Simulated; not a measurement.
# BH6N3: molecular dynamics

The plan is to follow the molecule's vibrations and see whether its bonds hold. The start is relaxed first. Runs: 166 steps of 1 fs at constant energy, with velocities drawn for 300 K; 166 steps of 1 fs at constant energy, with velocities drawn for 200 K; 166 steps of 0.5 fs at constant energy (fourth-order Milne integrator), with velocities drawn for 300 K. SMILES of the start: NB(N)N.

Method: RKS PBE-D4/6-31G.

## Step 1: The starting structure

Bond lengths: B1–N2 1.550 Å, N2–H3 1.060 Å, N2–H4 1.060 Å, B1–N5 1.550 Å, N5–H6 1.060 Å, N5–H7 1.060 Å, B1–N8 1.550 Å, N8–H9 1.060 Å, N8–H10 1.060 Å. Angles: B1–N2–H3 120.0°, B1–N2–H4 120.0°, H3–N2–H4 120.0°, N2–B1–N5 120.0°, N2–B1–N8 120.0°, N5–B1–N8 120.0°, B1–N5–H6 120.0°, B1–N5–H7 120.0°, H6–N5–H7 120.0°, B1–N8–H9 120.0°, B1–N8–H10 120.0°, H9–N8–H10 120.0°.

Structure file:

```xyz
10

B     0.0000    0.0000    0.0000
N     0.0000    0.0000    1.5500
H    -0.8770   -0.2713    2.0800
H     0.8770    0.2713    2.0800
N     1.3423    0.0000   -0.7750
H     1.8089   -0.9179   -1.0268
H     1.7937    0.9179   -1.0532
N    -1.3423    0.0000   -0.7750
H    -2.0112   -0.8164   -0.6764
H    -1.5914    0.8164   -1.4036
```

## Step 2: Relaxing the start

input.yaml reads:

```yaml
crystal:
  periodic: [false, false, false]
  atoms:
    - { symbol: B, position_ang: [0.0, 0.0, 0.0] }
    - { symbol: "N", position_ang: [0.0, 0.0, 1.55] }
    - { symbol: H, position_ang: [-0.877, -0.2713, 2.08] }
    - { symbol: H, position_ang: [0.877, 0.2713, 2.08] }
    - { symbol: "N", position_ang: [1.3423, 0.0, -0.775] }
    - { symbol: H, position_ang: [1.8089, -0.9179, -1.0268] }
    - { symbol: H, position_ang: [1.7937, 0.9179, -1.0532] }
    - { symbol: "N", position_ang: [-1.3423, 0.0, -0.775] }
    - { symbol: H, position_ang: [-2.0112, -0.8164, -0.6764] }
    - { symbol: H, position_ang: [-1.5914, 0.8164, -1.4036] }
basis:
  gaussian: { orbitals: "6-31G" }
hamiltonian:
  xc: pbe
  dispersion: d4
relax:
  f_tol: 0.02
  max_steps: 40
```

On the command line:

```
dft run input.yaml --threads 1 --pin off --max-ram 2048MiB --backend cpu --events-out ev --progress --plain --runs-dir out
```

The program printed:

```text
Warning: RAYON_NUM_THREADS=1 ignored (pool sized by the plan → 1); use --threads N
The last accepted step is kept in <dir> (removed where the run ends without a failure and the disk answers)
Engine: dft, aarch64-unknown-linux-gnu
Functional definition: PBE
  parameter kappa = 0.804
  parameter beta = 0.06672455060314922
  exchange = pbe_x(kappa = kappa, mu = beta*pi^2/3)
  correlation = pbe_c(beta = beta)
762 factors; integrals over basis functions are off by at most 1.6e-4 eV
mean field evaluation 1: about -5220.9932 eV, gradient 9.0e1 eV
mean field evaluation 2: about -5184.2919 eV, gradient 1.4e2 eV
mean field evaluation 4: about -5236.7540 eV, gradient 1.5e1 eV
mean field evaluation 8: about -5237.2273 eV, gradient 1.7e-2 eV
mean field -5237.20967102 eV, -192.4639055017 hartree, gradient 2.9e-5 eV, S^2 0.000000; 0 other end points of the search recorded, 0 dependent functions left out
the calculation of the forces begins
reference -5237.20969567 eV, -192.4639064076 hartree; 16, 16 occupied and 32, 32 virtual orbitals, 762 factors
relax step   1: F+E_penalty+E_count = -5237.34615613 eV  Δ(F+E_penalty+E_count) = +0.000e0 eV  max|allowed force component| = 2.300e0 eV/Å  Δτ_max = 0.0000 Å  (24 SCF iters, accepted)
these checks for a lower state are left out or cut short: starts, cluster_reference, orbital_swaps, neighbouring_geometries, increment
762 factors; integrals over basis functions are off by at most 1.6e-4 eV
mean field evaluation 16: about -5237.7863 eV, gradient 8.4e0 eV
mean field -5238.11111410 eV, -192.4970329239 hartree, gradient 7.0e-6 eV, S^2 0.000000; 0 other end points of the search recorded, 0 dependent functions left out
the calculation of the forces begins
reference -5238.11113865 eV, -192.4970338261 hartree; 16, 16 occupied and 32, 32 virtual orbitals, 762 factors
relax step   2: F+E_penalty+E_count = -5238.25065496 eV  Δ(F+E_penalty+E_count) = -9.045e-1 eV  max|allowed force component| = 1.215e0 eV/Å  Δτ_max = 0.1944 Å  (28 SCF iters, accepted)
these checks for a lower state are left out or cut short: starts, cluster_reference, orbital_swaps, neighbouring_geometries, increment
762 factors; integrals over basis functions are off by at most 1.5e-4 eV
mean field -5238.47915847 eV, -192.5105583049 hartree, gradient 2.1e-5 eV, S^2 0.000000; 0 other end points of the search recorded, 0 dependent functions left out
the calculation of the forces begins
reference -5238.47918264 eV, -192.5105591933 hartree; 16, 16 occupied and 32, 32 virtual orbitals, 762 factors
relax step   3: F+E_penalty+E_count = -5238.62116928 eV  Δ(F+E_penalty+E_count) = -3.705e-1 eV  max|allowed force component| = 9.857e-1 eV/Å  Δτ_max = 0.1996 Å  (26 SCF iters, accepted)
these checks for a lower state are left out or cut short: starts, cluster_reference, orbital_swaps, neighbouring_geometries, increment
762 factors; integrals over basis functions are off by at most 1.5e-4 eV
mean field evaluation 32: about -5238.7043 eV, gradient 3.0e-1 eV
mean field -5238.70476713 eV, -192.5188492706 hartree, gradient 2.3e-5 eV, S^2 0.000000; 0 other end points of the search recorded, 0 dependent functions left out
the calculation of the forces begins
reference -5238.70479097 eV, -192.5188501465 hartree; 16, 16 occupied and 32, 32 virtual orbitals, 762 factors
relax step   4: F+E_penalty+E_count = -5238.84689900 eV  Δ(F+E_penalty+E_count) = -2.257e-1 eV  max|allowed force component| = 6.799e-1 eV/Å  Δτ_max = 0.2000 Å  (26 SCF iters, accepted)
these checks for a lower state are left out or cut short: starts, cluster_reference, orbital_swaps, neighbouring_geometries, increment
762 factors; integrals over basis functions are off by at most 1.5e-4 eV
mean field -5238.89662165 eV, -192.5258997940 hartree, gradient 2.4e-5 eV, S^2 0.000000; 0 other end points of the search recorded, 0 dependent functions left out
the calculation of the forces begins
reference -5238.89664529 eV, -192.5259006627 hartree; 16, 16 occupied and 32, 32 virtual orbitals, 762 factors
relax step   5: F+E_penalty+E_count = -5239.03885601 eV  Δ(F+E_penalty+E_count) = -1.920e-1 eV  max|allowed force component| = 7.722e-1 eV/Å  Δτ_max = 0.2000 Å  (26 SCF iters, accepted)
these checks for a lower state are left out or cut short: starts, cluster_reference, orbital_swaps, neighbouring_geometries, increment
762 factors; integrals over basis functions are off by at most 1.5e-4 eV
mean field -5239.05568715 eV, -192.5317453434 hartree, gradient 2.0e-5 eV, S^2 0.000000; 0 other end points of the search recorded, 0 dependent functions left out
the calculation of the forces begins
reference -5239.05571077 eV, -192.5317462114 hartree; 16, 16 occupied and 32, 32 virtual orbitals, 762 factors
relax step   6: F+E_penalty+E_count = -5239.19814085 eV  Δ(F+E_penalty+E_count) = -1.593e-1 eV  max|allowed force component| = 6.244e-1 eV/Å  Δτ_max = 0.2000 Å  (25 SCF iters, accepted)
these checks for a lower state are left out or cut short: starts, cluster_reference, orbital_swaps, neighbouring_geometries, increment
762 factors; integrals over basis functions are off by at most 1.5e-4 eV
mean field -5239.16770864 eV, -192.5358620569 hartree, gradient 1.6e-5 eV, S^2 0.000000; 0 other end points of the search recorded, 0 dependent functions left out
the calculation of the forces begins
reference -5239.16773225 eV, -192.5358629249 hartree; 16, 16 occupied and 32, 32 virtual orbitals, 762 factors
relax step   7: F+E_penalty+E_count = -5239.31027985 eV  Δ(F+E_penalty+E_count) = -1.121e-1 eV  max|allowed force component| = 3.861e-1 eV/Å  Δτ_max = 0.2000 Å  (26 SCF iters, accepted)
these checks for a lower state are left out or cut short: starts, cluster_reference, orbital_swaps, neighbouring_geometries, increment
762 factors; integrals over basis functions are off by at most 1.5e-4 eV
mean field evaluation 64: about -5239.2173 eV, gradient 1.1e-5 eV
mean field -5239.21732198 eV, -192.5376853137 hartree, gradient 1.1e-5 eV, S^2 0.000000; 0 other end points of the search recorded, 0 dependent functions left out
the calculation of the forces begins
reference -5239.21734564 eV, -192.5376861831 hartree; 16, 16 occupied and 32, 32 virtual orbitals, 762 factors
relax step   8: F+E_penalty+E_count = -5239.35996132 eV  Δ(F+E_penalty+E_count) = -4.968e-2 eV  max|allowed force component| = 1.073e-1 eV/Å  Δτ_max = 0.2000 Å  (25 SCF iters, accepted)
these checks for a lower state are left out or cut short: starts, cluster_reference, orbital_swaps, neighbouring_geometries, increment
762 factors; integrals over basis functions are off by at most 1.5e-4 eV
mean field -5239.22149485 eV, -192.5378386640 hartree, gradient 4.5e-5 eV, S^2 0.000000; 0 other end points of the search recorded, 0 dependent functions left out
the calculation of the forces begins
reference -5239.22151859 eV, -192.5378395364 hartree; 16, 16 occupied and 32, 32 virtual orbitals, 762 factors
relax step   9: F+E_penalty+E_count = -5239.36417402 eV  Δ(F+E_penalty+E_count) = -4.213e-3 eV  max|allowed force component| = 1.469e-2 eV/Å  Δτ_max = 0.0785 Å  (21 SCF iters, accepted)
762 factors; integrals over basis functions are off by at most 1.5e-4 eV
mean field -5239.22149485 eV, -192.5378386640 hartree, gradient 4.5e-5 eV, S^2 0.000000; 1 other end points of the search recorded, 0 dependent functions left out
the calculation of the forces begins
reference -5239.22151859 eV, -192.5378395364 hartree; 16, 16 occupied and 32, 32 virtual orbitals, 762 factors
Total energy: -5239.36419776 eV, -192.5430828992 hartree
Atom 0 at     0.001207    -0.000947     0.000002 Å, force    -0.003109     0.000410    -0.006609 eV/Å
Atom 1 at    -0.005669     0.052559     1.439289 Å, force    -0.014695    -0.006826     0.008440 eV/Å
Atom 2 at    -0.859248     0.154468     1.978210 Å, force     0.003343    -0.000665     0.000088 eV/Å
Atom 3 at     0.838632    -0.016849     1.997443 Å, force     0.004121     0.003971    -0.010753 eV/Å
Atom 4 at     1.239795     0.144657    -0.720662 Å, force    -0.006315     0.001519    -0.005412 eV/Å
Atom 5 at     1.330269    -0.078236    -1.706344 Å, force    -0.000476    -0.000091     0.006738 eV/Å
Atom 6 at     2.090826     0.484110    -0.285151 Å, force    -0.000150    -0.002877     0.001088 eV/Å
Atom 7 at    -1.231706    -0.199055    -0.718770 Å, force     0.013362     0.010601     0.000920 eV/Å
Atom 8 at    -2.088210    -0.501112    -0.266856 Å, force     0.000662    -0.001329     0.004249 eV/Å
Atom 9 at    -1.315896    -0.039595    -1.717161 Å, force     0.003256    -0.004713     0.001252 eV/Å
Dipole moment:    -0.001858     0.002249     0.000308 e Å
```

Wall time 18 s (1 thread of Arm Neoverse V2, shared host); peak memory 0.11 GiB.

Step by step:

```
step  energy from step 1 (eV)  largest force component (eV/Å)
   1                   0.0000                          2.3000
   2                  -0.9045                          1.2148
   3                  -1.2750                          0.9857
   4                  -1.5007                          0.6799
   5                  -1.6927                          0.7722
   6                  -1.8520                          0.6244
   7                  -1.9641                          0.3861
   8                  -2.0138                          0.1073
   9                  -2.0180                          0.0147
```

Step 1 is the start.

After: Bond lengths: B1–N2 1.440 Å, N2–H3 1.015 Å, N2–H4 1.014 Å, B1–N5 1.440 Å, N5–H6 1.015 Å, N5–H7 1.014 Å, B1–N8 1.441 Å, N8–H9 1.014 Å, N8–H10 1.015 Å. Angles: B1–N2–H3 122.6°, B1–N2–H4 122.9°, H3–N2–H4 114.5°, N2–B1–N5 120.0°, N2–B1–N8 120.0°, N5–B1–N8 120.0°, B1–N5–H6 122.7°, B1–N5–H7 122.7°, H6–N5–H7 114.6°, B1–N8–H9 122.8°, B1–N8–H10 122.7°, H9–N8–H10 114.5°.

## Step 3: Run 1

166 steps of 1 fs at constant energy, with velocities drawn for 300 K, from the relaxed start.

input.yaml reads:

```yaml
crystal:
  periodic: [false, false, false]
  atoms:
    - { symbol: B, position_ang: [0.001207, -0.000947, 2.0e-06] }
    - { symbol: "N", position_ang: [-0.005669, 0.052559, 1.439289] }
    - { symbol: H, position_ang: [-0.859248, 0.154468, 1.97821] }
    - { symbol: H, position_ang: [0.838632, -0.016849, 1.997443] }
    - { symbol: "N", position_ang: [1.239795, 0.144657, -0.720662] }
    - { symbol: H, position_ang: [1.330269, -0.078236, -1.706344] }
    - { symbol: H, position_ang: [2.090826, 0.48411, -0.285151] }
    - { symbol: "N", position_ang: [-1.231706, -0.199055, -0.71877] }
    - { symbol: H, position_ang: [-2.08821, -0.501112, -0.266856] }
    - { symbol: H, position_ang: [-1.315896, -0.039595, -1.717161] }
basis:
  gaussian: { orbitals: "6-31G" }
hamiltonian:
  xc: pbe
  dispersion: d4
md:
  timestep: 1.0
  n_steps: 166
  ensemble: nve
  temperature: 300.0
  initial_velocities: maxwell_boltzmann
  seed: 140910
```

On the command line:

```
dft run input.yaml --threads 1 --pin off --max-ram 2048MiB --backend cpu --events-out ev --progress --plain --runs-dir out
```

The program printed (excerpt; [...] marks lines left out):

```text
Warning: RAYON_NUM_THREADS=1 ignored (pool sized by the plan → 1); use --threads N
[...]
[... 1 set-up line as earlier in the session ...]
[...]
765 factors; integrals over basis functions are off by at most 1.5e-4 eV
[...]
mean field -5239.22149569 eV, -192.5378386946 hartree, gradient 1.5e-5 eV, S^2 0.000000; 0 other end points of the search recorded, 0 dependent functions left out
[...]
reference -5239.22151939 eV, -192.5378395658 hartree; 16, 16 occupied and 32, 32 virtual orbitals, 765 factors
[...]
md step    60: t =    60.00 fs  T =   170.3 K  F+E_penalty+E_count = -5239.22409838 eV  E_kin = 0.176056 eV  conserved = -5239.04804221 eV  (22 SCF iters, 3 dispersion substeps)
[...]
md step    80: t =    80.00 fs  T =   212.9 K  F+E_penalty+E_count = -5239.26720717 eV  E_kin = 0.220151 eV  conserved = -5239.04705617 eV  (22 SCF iters, 3 dispersion substeps)
md step    81: t =    81.00 fs  T =   185.6 K  F+E_penalty+E_count = -5239.23595201 eV  E_kin = 0.191916 eV  conserved = -5239.04403553 eV  (21 SCF iters, 3 dispersion substeps)
```

## Step 4: More of the same log: dynamics from the start

Output, continued (excerpt; [...] marks lines left out):

```text
md step    82: t =    82.00 fs  T =   168.7 K  F+E_penalty+E_count = -5239.21654045 eV  E_kin = 0.174447 eV  conserved = -5239.04209375 eV  (23 SCF iters, 3 dispersion substeps)
[...]
md step   103: t =   103.00 fs  T =   213.6 K  F+E_penalty+E_count = -5239.26946850 eV  E_kin = 0.220918 eV  conserved = -5239.04855027 eV  (22 SCF iters, 3 dispersion substeps)
[...]
Atom 6 at     2.087964     0.393535    -0.324514 Å, force     1.608684     0.552537     1.152191 eV/Å
Atom 7 at    -1.230586    -0.189034    -0.731806 Å, force    -0.127273     0.012589     0.075139 eV/Å
Atom 8 at    -2.060759    -0.613321    -0.339607 Å, force    -0.073783     0.063700     0.387790 eV/Å
Atom 9 at    -1.249438    -0.224530    -1.739222 Å, force     0.148080     0.166410    -0.396903 eV/Å
Dipole moment:     0.058223     0.079460    -0.041773 e Å
```

It took 4.6 min on 1 thread of Arm Neoverse V2, shared host; peak memory 0.094 GiB.

## Step 5: Frames and traces

One step in 12; energies are changes from step 0:

```
time (fs)  T (K)  potential energy change (meV/atom)  total energy change (meV/atom)
      0.0    300                                 0.0                            0.00
     12.0     61                                26.4                            1.61
     24.0    175                                13.2                            0.27
     36.0    182                                12.8                            0.65
     48.0    110                                20.9                            1.25
     60.0    170                                14.0                            0.59
     72.0    180                                13.5                            1.10
     84.0    177                                13.3                            0.56
     96.0     69                                25.2                            1.37
    108.0    209                                 9.9                            0.50
    120.0    159                                15.2                            0.60
    132.0    122                                19.9                            1.44
    144.0    215                                 9.1                            0.24
    156.0     91                                23.5                            1.88
    166.0    130                                18.4                            0.79
```

time (fs), T (K) and a bar:
```
      0.0        300 ##############################
      7.0         94 ###
     14.0        153 ###########
     22.0        117 ######
     29.0        178 ##############
     36.0        182 ###############
     43.0        151 ###########
     51.0        196 ################
     58.0         91 ###
     65.0        149 ##########
     72.0        180 ##############
     79.0        208 ##################
     87.0         89 ##
     94.0        124 #######
    101.0        164 ############
    108.0        209 ##################
    115.0        117 ######
    123.0         70 
    130.0        221 ####################
    137.0         89 ##
    144.0        215 ###################
    152.0        138 #########
    159.0        156 ###########
    166.0        130 ########
```

Maxima of the velocity power spectrum (cm⁻¹, relative height; resolution about 400 cm⁻¹): 500 (72), 1660 (33), 3620 (100).

(Continued in part 2 of 3.)
